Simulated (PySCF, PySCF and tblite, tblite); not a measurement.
# C5H9GeN: a scan of pyramidal angle

How do energy and shieldings of C5H9GeN (`C#C[C@]1(C)[CH2][GeH2][NH]1`) change along pyramidal angle?

Computed with tblite 0.8.0 (tight binding) and PySCF 2.14.0 (DFT, with response routines of our own); each step states its level. Atoms count from 0 throughout.

## Step 1: The starting structure

16 atoms, charge 0, multiplicity 1; geometry from: force field or distance geometry start.

Bonds of the start (Å): C0–C1 1.19, C0–H7 1.07, C1–C2 1.49, C2–C3 1.52, C2–C4 1.54, C2–N6 1.47, C3–H10 1.11, C3–H8 1.10, C3–H9 1.12, C4–Ge5 1.91, C4–H11 1.11, C4–H12 1.11, Ge5–H13 1.55, Ge5–H14 1.55, Ge5–N6 1.87, N6–H15 1.06.

## Step 2: GFN2-xTB relaxation, start minimum

What the job is given:

```
{"job": {"xc": "GFN2-xTB", "basis": "xTB", "kind": "relax"}, "charge": 0, "multiplicity": 1}
C     -0.656000     2.736400    -0.131200
C     -0.260100     1.615000    -0.029800
C      0.255700     0.221300     0.119000
C      1.777800     0.214400     0.066100
C     -0.377300    -0.714100    -0.932300
Ge    -1.126200    -1.792700     0.450100
N     -0.234200    -0.421100     1.352500
H     -1.017800     3.734500    -0.222900
H      2.149200     0.602200    -0.895300
H      2.154200    -0.831400     0.202800
H      2.188900     0.828100     0.895300
H      0.361600    -1.283600    -1.540000
H     -1.180800    -0.242800    -1.544100
H     -0.396200    -3.153600     0.623900
H     -2.663800    -1.653300     0.580700
H     -0.982500     0.149500     1.830500
```

Started as:

```console
> OMP_NUM_THREADS=1 python ens_run.py task.json out
```

One launch serves the whole session.

Standard output:

```text
step      E/eV     max force
  0    -544.84830    2.017
  1    -544.96721    3.489
  2    -544.99075    2.895
  3    -545.07753    0.569
  4    -545.11957    0.553
  5    -545.20492    1.175
  6    -545.23674    0.745
  7    -545.27269    0.366
  8    -545.29155    0.604
  9    -545.31055    0.569
 10    -545.32101    0.267
 11    -545.32948    0.275
 12    -545.33750    0.315
 13    -545.34619    0.347
 14    -545.35313    0.226
 15    -545.35772    0.165
 16    -545.36127    0.182
 17    -545.36579    0.187
 18    -545.37136    0.194
 19    -545.37594    0.162
 20    -545.37897    0.137
 21    -545.38109    0.116
 22    -545.38196    0.280
 23    -545.38354    0.114
 24    -545.38479    0.089
 25    -545.38719    0.113
 26    -545.38827    0.111
 27    -545.38921    0.070
 28    -545.38980    0.058
 29    -545.39019    0.062
 30    -545.39062    0.059
 31    -545.39115    0.074
 32    -545.39180    0.080
 33    -545.39257    0.083
 34    -545.39338    0.074
 35    -545.39410    0.057
 36    -545.39474    0.085
 37    -545.39537    0.071
 38    -545.39572    0.218
 39    -545.39658    0.101
 40    -545.39707    0.061
 41    -545.39744    0.054
 42    -545.39760    0.042
 43    -545.39795    0.048
 44    -545.39827    0.054
 45    -545.39863    0.060
 46    -545.39897    0.054
 47    -545.39939    0.049
 48    -545.39987    0.057
 49    -545.40025    0.051
 50    -545.40047    0.056
 51    -545.40062    0.029
 52    -545.40077    0.055
 53    -545.40099    0.064
 54    -545.40128    0.081
 55    -545.40154    0.064
 56    -545.40174    0.031
 57    -545.40186    0.032
 58    -545.40198    0.039
 59    -545.40210    0.034
 60    -545.40224    0.028
 61    -545.40242    0.044
 62    -545.40265    0.049
 63    -545.40292    0.045
 64    -545.40316    0.037
 65    -545.40336    0.040
 66    -545.40356    0.071
 67    -545.40382    0.114
 68    -545.40431    0.084
 69    -545.40593    0.172
 70    -545.40693    0.160
 71    -545.40750    0.082
 72    -545.40779    0.108
 73    -545.40834    0.102
 74    -545.40920    0.089
 75    -545.41006    0.056
 76    -545.41060    0.036
 77    -545.41081    0.034
 78    -545.41101    0.033
 79    -545.41137    0.036
 80    -545.41181    0.045
 81    -545.41213    0.037
 82    -545.41238    0.035
 83    -545.41263    0.037
 84    -545.41299    0.061
 85    -545.41344    0.080
 86    -545.41387    0.068
 87    -545.41416    0.041
 88    -545.41432    0.029
 89    -545.41445    0.035
 90    -545.41458    0.036
 91    -545.41467    0.024
 92    -545.41473    0.020
 93    -545.41477    0.019
 94    -545.41482    0.017
 95    -545.41488    0.019
 96    -545.41493    0.014
 97    -545.41496    0.009
 98    -545.41498    0.009
 99    -545.41499    0.011
100    -545.41502    0.014
101    -545.41504    0.011
102    -545.41506    0.009
103    -545.41508    0.008
104    -545.41509    0.012
105    -545.41510    0.009
106    -545.41511    0.006
107    -545.41512    0.008
108    -545.41513    0.011
109    -545.41514    0.015
110    -545.41515    0.011
111    -545.41516    0.007
112    -545.41517    0.007
113    -545.41517    0.009
114    -545.41518    0.008
115    -545.41519    0.006
116    -545.41519    0.005
117    -545.41520    0.008
118    -545.41520    0.008
119    -545.41521    0.007
120    -545.41522    0.007
121    -545.41522    0.009
122    -545.41523    0.010
123    -545.41524    0.007
124    -545.41525    0.005
125    -545.41525    0.005
126    -545.41525    0.006
127    -545.41526    0.004
128    -545.41526    0.002
```

Relaxing gained 0.567 eV and moved the atoms by 0.33 Å on average (rms).

## Step 3: Relaxed scan, pyramidal angle

What the job is given:

```
{"job": {"xc": "GFN2-xTB", "basis": "xTB", "coordinate": [["t", [15, 5, 2, 6], 0.3333333333333333], ["t", [5, 2, 15, 6], 0.3333333333333333], ["t", [2, 15, 5, 6], 0.3333333333333333]], "kind": "drive"}, "charge": 0, "multiplicity": 1}
C     -0.838109     2.584721    -0.087094
C     -0.311485     1.509995    -0.049140
C      0.277711     0.187792     0.065649
C      1.800930     0.305970     0.052319
C     -0.278818    -0.766756    -1.019942
Ge    -1.303345    -1.675937     0.412736
N     -0.190377    -0.521360     1.270190
H     -1.284590     3.533044    -0.140048
H      2.135663     0.735183    -0.889714
H      2.238412    -0.681432     0.178964
H      2.134171     0.944983     0.867704
H      0.509503    -1.357768    -1.480295
H     -0.835185    -0.249788    -1.798162
H     -1.015434    -3.101906     0.827521
H     -2.806014    -1.457622     0.494940
H     -0.240632     0.019825     2.119797
```

Standard output:

```text
point  coordinate     E/eV
  0     23.000     -545.41521
  1     29.500     -545.40694
```

## Step 4: Relaxed scan, pyramidal angle


Standard output:

```text
point  coordinate     E/eV
  0     16.300     -545.41003
  1      8.200     -545.40336
  2      0.000     -545.39940
  3     -8.100     -545.40219
  4    -16.200     -545.40787
  5    -22.900     -545.40783
  6    -29.500     -545.39726
```

The highest point is number 6, 0.3 kcal/mol above the first.

## Step 5: Shieldings, coordinate held at -29.5: PBE0/pcSseg-1 in cyclohexane

What the job is given:

```
{"job": {"kind": "nmr", "xc": "PBE0", "basis": "pcSseg-1", "solvent": "cyclohexane", "every": 1, "pop": false}, "charge": 0, "multiplicity": 1}
C     -0.552859     2.829382    -0.321031
C     -0.239885     1.687072    -0.148649
C      0.105486     0.292586     0.067660
C      1.621661     0.157283     0.196344
C     -0.454994    -0.637597    -1.034327
Ge    -1.081013    -1.823409     0.423907
N     -0.622440    -0.247058     1.234669
H     -0.819680     3.831992    -0.476696
H      2.110733     0.533717    -0.700216
H      1.879322    -0.893472     0.334119
H      1.980547     0.726516     1.052763
H      0.302060    -0.984324    -1.732703
H     -1.258706    -0.159743    -1.590305
H     -0.271673    -3.075596     0.735472
H     -2.539546    -2.140337     0.646533
H     -0.168464    -0.072447     2.120301
```

Standard output:

```text
coarse grid: 60688 points
cycle   1  E = -2326.6869365911  dE =  2.652e-01  |g| = 9.870e-01  |ddm| = 3.892e+00
cycle   2  E = -2326.6281427318  dE =  5.879e-02  |g| = 1.087e+00  |ddm| = 1.363e+00
cycle   3  E = -2326.7880171499  dE = -1.599e-01  |g| = 1.687e-01  |ddm| = 8.706e-01
cycle   4  E = -2326.7929988306  dE = -4.982e-03  |g| = 7.499e-02  |ddm| = 1.923e-01
cycle   5  E = -2326.7940810345  dE = -1.082e-03  |g| = 2.359e-02  |ddm| = 7.172e-02
cycle   6  E = -2326.7942108444  dE = -1.298e-04  |g| = 5.761e-03  |ddm| = 1.983e-02
cycle   7  E = -2326.7942177951  dE = -6.951e-06  |g| = 1.462e-03  |ddm| = 6.502e-03
final grid: 128424 points
cycle   8  E = -2326.7942354415  dE =  2.967e-07  |g| = 1.946e-03  |ddm| = 4.073e-03
cycle   9  E = -2326.7942341460  dE =  1.295e-06  |g| = 3.075e-03  |ddm| = 4.264e-03
cycle  10  E = -2326.7942362139  dE = -2.068e-06  |g| = 5.239e-04  |ddm| = 2.710e-03
cycle  11  E = -2326.7942362791  dE = -6.524e-08  |g| = 7.323e-05  |ddm| = 4.233e-04
cycle  12  E = -2326.7942362804  dE = -1.217e-09  |g| = 1.314e-05  |ddm| = 7.721e-05
cycle  13  E = -2326.7942362804  dE = -2.638e-11  |g| = 2.869e-06  |ddm| = 1.377e-05
converged SCF energy = -2326.7942362804

GIAO shielding tensors (ppm)
atom      isotropic    diamagn.    paramagn.     s11        s22        s33       span
  0 C      110.107     258.241    -148.134     52.278     53.343    224.700    172.422
  1 C       90.291     258.671    -168.380    -20.383    -14.046    305.301    325.684
  2 C      130.601     237.902    -107.300    110.785    126.450    154.570     43.785
  3 C      150.840     245.137     -94.297    130.655    141.366    180.499     49.844
  4 C      152.448     249.396     -96.948    124.654    136.605    196.084     71.431
  5 Ge    1379.139    2756.095   -1376.956   1288.483   1363.353   1485.580    197.096
  6 N      207.815     323.851    -116.036    156.806    184.813    281.825    125.019
  7 H       29.563      34.427      -4.865     24.816     24.965     38.907     14.090
  8 H       30.061      28.908       1.153     26.575     27.521     36.087      9.511
  9 H       29.892      30.216      -0.325     26.021     29.517     34.137      8.116
 10 H       30.176      29.258       0.918     27.018     27.880     35.630      8.611
 11 H       29.749      30.239      -0.490     26.377     27.414     35.455      9.078
 12 H       28.932      29.553      -0.621     25.587     27.493     33.717      8.129
 13 H       25.983      28.352      -2.368     19.510     21.551     36.889     17.379
 14 H       26.295      28.103      -1.808     19.498     21.411     37.976     18.478
 15 H       31.212      33.197      -1.985     24.195     28.245     41.196     17.000
```

Run time: 33 s. Hardware: 1 thread of Intel Xeon Platinum 8488C, shared host; peak memory 0.94 GiB.

This run: HOMO -6.73 eV, LUMO 0.01 eV; dipole 1.54 D.

## Step 6: Shieldings, coordinate held at 0: PBE0/pcSseg-1 in cyclohexane

What the job is given:

```
{"job": {"kind": "nmr", "xc": "PBE0", "basis": "pcSseg-1", "solvent": "cyclohexane", "every": 1, "pop": false}, "charge": 0, "multiplicity": 1}
C     -0.698983     2.717117    -0.208464
C     -0.271700     1.604558    -0.094641
C      0.203414     0.241053     0.071539
C      1.731902     0.238573     0.114239
C     -0.361548    -0.700958    -1.022020
Ge    -1.211768    -1.765082     0.419133
N     -0.386625    -0.399001     1.249887
H     -1.063382     3.695187    -0.318542
H      2.133865     0.642226    -0.812702
H      2.085345    -0.781775     0.249971
H      2.086190     0.847124     0.944102
H      0.421209    -1.177992    -1.606156
H     -1.041733    -0.188557    -1.698570
H     -0.678222    -3.142742     0.781288
H     -2.720928    -1.804471     0.574453
H     -0.228780     0.005086     2.157034
```

Standard output:

```text
coarse grid: 60688 points
cycle   1  E = -2326.6859433415  dE =  2.869e-01  |g| = 9.886e-01  |ddm| = 3.882e+00
cycle   2  E = -2326.6310020140  dE =  5.494e-02  |g| = 1.081e+00  |ddm| = 1.308e+00
cycle   3  E = -2326.7872319370  dE = -1.562e-01  |g| = 1.624e-01  |ddm| = 8.379e-01
cycle   4  E = -2326.7918062536  dE = -4.574e-03  |g| = 7.383e-02  |ddm| = 1.852e-01
cycle   5  E = -2326.7928558487  dE = -1.050e-03  |g| = 2.341e-02  |ddm| = 6.948e-02
cycle   6  E = -2326.7929845387  dE = -1.287e-04  |g| = 5.365e-03  |ddm| = 1.943e-02
cycle   7  E = -2326.7929904390  dE = -5.900e-06  |g| = 1.435e-03  |ddm| = 5.840e-03
final grid: 128424 points
cycle   8  E = -2326.7929627123  dE =  2.998e-07  |g| = 1.895e-03  |ddm| = 3.367e-03
cycle   9  E = -2326.7929614798  dE =  1.233e-06  |g| = 3.001e-03  |ddm| = 4.084e-03
cycle  10  E = -2326.7929634406  dE = -1.961e-06  |g| = 5.067e-04  |ddm| = 2.590e-03
cycle  11  E = -2326.7929635016  dE = -6.099e-08  |g| = 7.030e-05  |ddm| = 4.120e-04
cycle  12  E = -2326.7929635027  dE = -1.137e-09  |g| = 1.186e-05  |ddm| = 6.965e-05
cycle  13  E = -2326.7929635027  dE = -2.592e-11  |g| = 2.281e-06  |ddm| = 1.196e-05
converged SCF energy = -2326.7929635027

GIAO shielding tensors (ppm)
atom      isotropic    diamagn.    paramagn.     s11        s22        s33       span
  0 C      109.696     257.994    -148.298     51.806     53.536    223.746    171.940
  1 C       89.992     261.203    -171.212    -20.069    -14.505    304.549    324.618
  2 C      128.984     235.406    -106.422    110.364    122.856    153.732     43.368
  3 C      149.332     244.229     -94.897    130.854    135.863    181.278     50.424
  4 C      152.357     249.421     -97.064    124.558    134.651    197.863     73.305
  5 Ge    1380.494    2755.804   -1375.310   1300.898   1360.948   1479.634    178.737
  6 N      216.125     325.346    -109.221    154.374    194.697    299.304    144.930
  7 H       29.515      34.333      -4.818     24.830     24.974     38.741     13.912
  8 H       30.159      28.746       1.413     26.681     27.687     36.110      9.430
  9 H       30.036      29.807       0.229     26.544     29.060     34.505      7.961
 10 H       30.153      28.910       1.243     26.861     28.059     35.540      8.680
 11 H       29.562      30.372      -0.811     26.248     27.683     34.754      8.505
 12 H       29.087      29.547      -0.461     25.759     27.543     33.959      8.200
 13 H       25.945      28.118      -2.173     19.185     21.319     37.330     18.146
 14 H       25.897      28.000      -2.103     19.169     21.256     37.266     18.097
 15 H       31.298      33.606      -2.308     23.329     28.326     42.238     18.909
```

Run time: 29 s. Hardware: 1 thread of Intel Xeon Platinum 8488C, shared host; peak memory 0.89 GiB.

Key values: HOMO -6.46 eV, LUMO 0.08 eV; dipole 0.60 D.

## Step 7: Shieldings, coordinate held at 29.5: PBE0/pcSseg-1 in cyclohexane

What the job is given:

```
{"job": {"kind": "nmr", "xc": "PBE0", "basis": "pcSseg-1", "solvent": "cyclohexane", "every": 1, "pop": false}, "charge": 0, "multiplicity": 1}
C     -0.831245     2.573534    -0.077205
C     -0.307512     1.497561    -0.034574
C      0.287930     0.178651     0.070609
C      1.810128     0.306202     0.044690
C     -0.274283    -0.767239    -1.018893
Ge    -1.304497    -1.667183     0.412463
N     -0.155592    -0.539802     1.287456
H     -1.276526     3.522209    -0.131277
H      2.134132     0.733944    -0.901962
H      2.253651    -0.678074     0.172948
H      2.145122     0.948902     0.856321
H      0.508760    -1.364989    -1.479667
H     -0.825398    -0.241695    -1.795333
H     -1.032469    -3.099117     0.808626
H     -2.801133    -1.424430     0.506254
H     -0.318875     0.057013     2.086001
```

Standard output:

```text
coarse grid: 60688 points
cycle   1  E = -2326.6892152748  dE =  2.564e-01  |g| = 9.852e-01  |ddm| = 3.863e+00
cycle   2  E = -2326.6322010973  dE =  5.701e-02  |g| = 1.082e+00  |ddm| = 1.303e+00
cycle   3  E = -2326.7891257001  dE = -1.569e-01  |g| = 1.687e-01  |ddm| = 8.378e-01
cycle   4  E = -2326.7942414108  dE = -5.116e-03  |g| = 7.158e-02  |ddm| = 1.897e-01
cycle   5  E = -2326.7952236291  dE = -9.822e-04  |g| = 2.144e-02  |ddm| = 6.893e-02
cycle   6  E = -2326.7953289688  dE = -1.053e-04  |g| = 6.060e-03  |ddm| = 1.876e-02
cycle   7  E = -2326.7953367353  dE = -7.767e-06  |g| = 1.560e-03  |ddm| = 6.228e-03
final grid: 128424 points
cycle   8  E = -2326.7953448287  dE =  5.017e-07  |g| = 2.203e-03  |ddm| = 4.081e-03
cycle   9  E = -2326.7953426354  dE =  2.193e-06  |g| = 3.761e-03  |ddm| = 4.870e-03
cycle  10  E = -2326.7953458580  dE = -3.223e-06  |g| = 5.877e-04  |ddm| = 3.152e-03
cycle  11  E = -2326.7953459395  dE = -8.153e-08  |g| = 7.341e-05  |ddm| = 4.895e-04
cycle  12  E = -2326.7953459407  dE = -1.235e-09  |g| = 1.240e-05  |ddm| = 7.560e-05
cycle  13  E = -2326.7953459408  dE = -3.092e-11  |g| = 2.901e-06  |ddm| = 1.328e-05
converged SCF energy = -2326.7953459408

GIAO shielding tensors (ppm)
atom      isotropic    diamagn.    paramagn.     s11        s22        s33       span
  0 C      108.649     258.156    -149.507     48.720     53.360    223.866    175.146
  1 C       89.609     263.458    -173.849    -19.767    -14.956    303.550    323.318
  2 C      130.073     235.985    -105.913    108.526    127.765    153.927     45.401
  3 C      148.534     243.617     -95.083    128.854    134.907    181.841     52.987
  4 C      153.564     249.381     -95.817    126.599    136.557    197.535     70.936
  5 Ge    1387.197    2755.991   -1368.794   1286.788   1389.518   1485.285    198.498
  6 N      203.822     324.024    -120.201    150.307    181.549    279.610    129.303
  7 H       29.459      34.420      -4.960     24.719     24.968     38.692     13.973
  8 H       30.218      28.610       1.608     26.678     27.756     36.220      9.542
  9 H       30.022      29.549       0.474     26.512     28.850     34.704      8.192
 10 H       30.088      28.636       1.452     26.565     28.085     35.615      9.050
 11 H       29.394      30.550      -1.155     26.067     27.726     34.390      8.323
 12 H       29.322      29.639      -0.317     25.918     27.389     34.659      8.741
 13 H       26.365      28.303      -1.938     19.553     21.579     37.963     18.411
 14 H       25.892      28.210      -2.317     19.496     21.447     36.734     17.239
 15 H       30.857      33.157      -2.300     23.890     28.193     40.488     16.598
```

It took 30 s on 1 thread of Intel Xeon Platinum 8488C, shared host; peak memory 1 GiB.

Key values: HOMO -6.70 eV, LUMO 0.11 eV; dipole 0.65 D.

## Step 8: Shieldings, coordinate held at -16.2: PBE0/pcSseg-1 in cyclohexane

What the job is given:

```
{"job": {"kind": "nmr", "xc": "PBE0", "basis": "pcSseg-1", "solvent": "cyclohexane", "every": 1, "pop": false}, "charge": 0, "multiplicity": 1}
C     -0.605570     2.789583    -0.277364
C     -0.247753     1.656561    -0.131044
C      0.147511     0.271724     0.066090
C      1.671078     0.187290     0.159793
C     -0.419882    -0.663085    -1.030695
Ge    -1.129558    -1.812182     0.421080
N     -0.527495    -0.312170     1.231254
H     -0.910931     3.784212    -0.415438
H      2.127662     0.571100    -0.750148
H      1.965621    -0.851764     0.303070
H      2.027440     0.776081     1.003239
H      0.345924    -1.059265    -1.692003
H     -1.180822    -0.167208    -1.629109
H     -0.419788    -3.126481     0.732662
H     -2.610732    -2.023247     0.640306
H     -0.240467    -0.005406     2.146690
```

Standard output:

```text
coarse grid: 60688 points
cycle   1  E = -2326.6861488003  dE =  2.813e-01  |g| = 9.883e-01  |ddm| = 3.887e+00
cycle   2  E = -2326.6295087244  dE =  5.664e-02  |g| = 1.084e+00  |ddm| = 1.330e+00
cycle   3  E = -2326.7874893857  dE = -1.580e-01  |g| = 1.648e-01  |ddm| = 8.511e-01
cycle   4  E = -2326.7922031016  dE = -4.714e-03  |g| = 7.475e-02  |ddm| = 1.880e-01
cycle   5  E = -2326.7932799296  dE = -1.077e-03  |g| = 2.376e-02  |ddm| = 7.042e-02
cycle   6  E = -2326.7934123749  dE = -1.324e-04  |g| = 5.474e-03  |ddm| = 1.971e-02
cycle   7  E = -2326.7934185623  dE = -6.187e-06  |g| = 1.427e-03  |ddm| = 6.088e-03
final grid: 128424 points
cycle   8  E = -2326.7934070772  dE =  2.673e-07  |g| = 1.866e-03  |ddm| = 3.613e-03
cycle   9  E = -2326.7934059396  dE =  1.138e-06  |g| = 2.918e-03  |ddm| = 4.041e-03
cycle  10  E = -2326.7934077787  dE = -1.839e-06  |g| = 4.978e-04  |ddm| = 2.547e-03
cycle  11  E = -2326.7934078376  dE = -5.885e-08  |g| = 7.051e-05  |ddm| = 4.030e-04
cycle  12  E = -2326.7934078387  dE = -1.143e-09  |g| = 1.252e-05  |ddm| = 7.203e-05
cycle  13  E = -2326.7934078387  dE = -2.365e-11  |g| = 2.453e-06  |ddm| = 1.260e-05
converged SCF energy = -2326.7934078387

GIAO shielding tensors (ppm)
atom      isotropic    diamagn.    paramagn.     s11        s22        s33       span
  0 C      109.982     258.114    -148.133     52.108     53.557    224.280    172.173
  1 C       90.176     259.741    -169.565    -20.613    -13.874    305.015    325.628
  2 C      129.510     236.474    -106.963    111.144    123.537    153.851     42.707
  3 C      150.298     244.664     -94.366    131.632    138.484    180.779     49.146
  4 C      152.152     249.402     -97.251    124.077    135.729    196.649     72.572
  5 Ge    1378.176    2755.934   -1377.758   1298.616   1352.058   1483.856    185.240
  6 N      213.432     324.899    -111.467    155.363    192.253    292.680    137.316
  7 H       29.538      34.362      -4.824     24.832     24.959     38.824     13.992
  8 H       30.110      28.841       1.268     26.643     27.580     36.106      9.463
  9 H       29.969      29.993      -0.024     26.298     29.290     34.319      8.021
 10 H       30.171      29.088       1.084     26.973     28.001     35.540      8.567
 11 H       29.703      30.268      -0.564     26.333     27.555     35.222      8.889
 12 H       28.965      29.535      -0.570     25.644     27.546     33.706      8.062
 13 H       25.874      28.159      -2.284     19.313     21.306     37.004     17.691
 14 H       26.098      28.047      -1.950     19.249     21.358     37.686     18.438
 15 H       31.293      33.472      -2.179     23.629     28.248     42.003     18.374
```

Run time: 33 s. Hardware: 1 thread of Intel Xeon Platinum 8488C, shared host; peak memory 0.96 GiB.

In short: HOMO -6.54 eV, LUMO 0.03 eV; dipole 1.04 D.

[end of part 1 of 4]
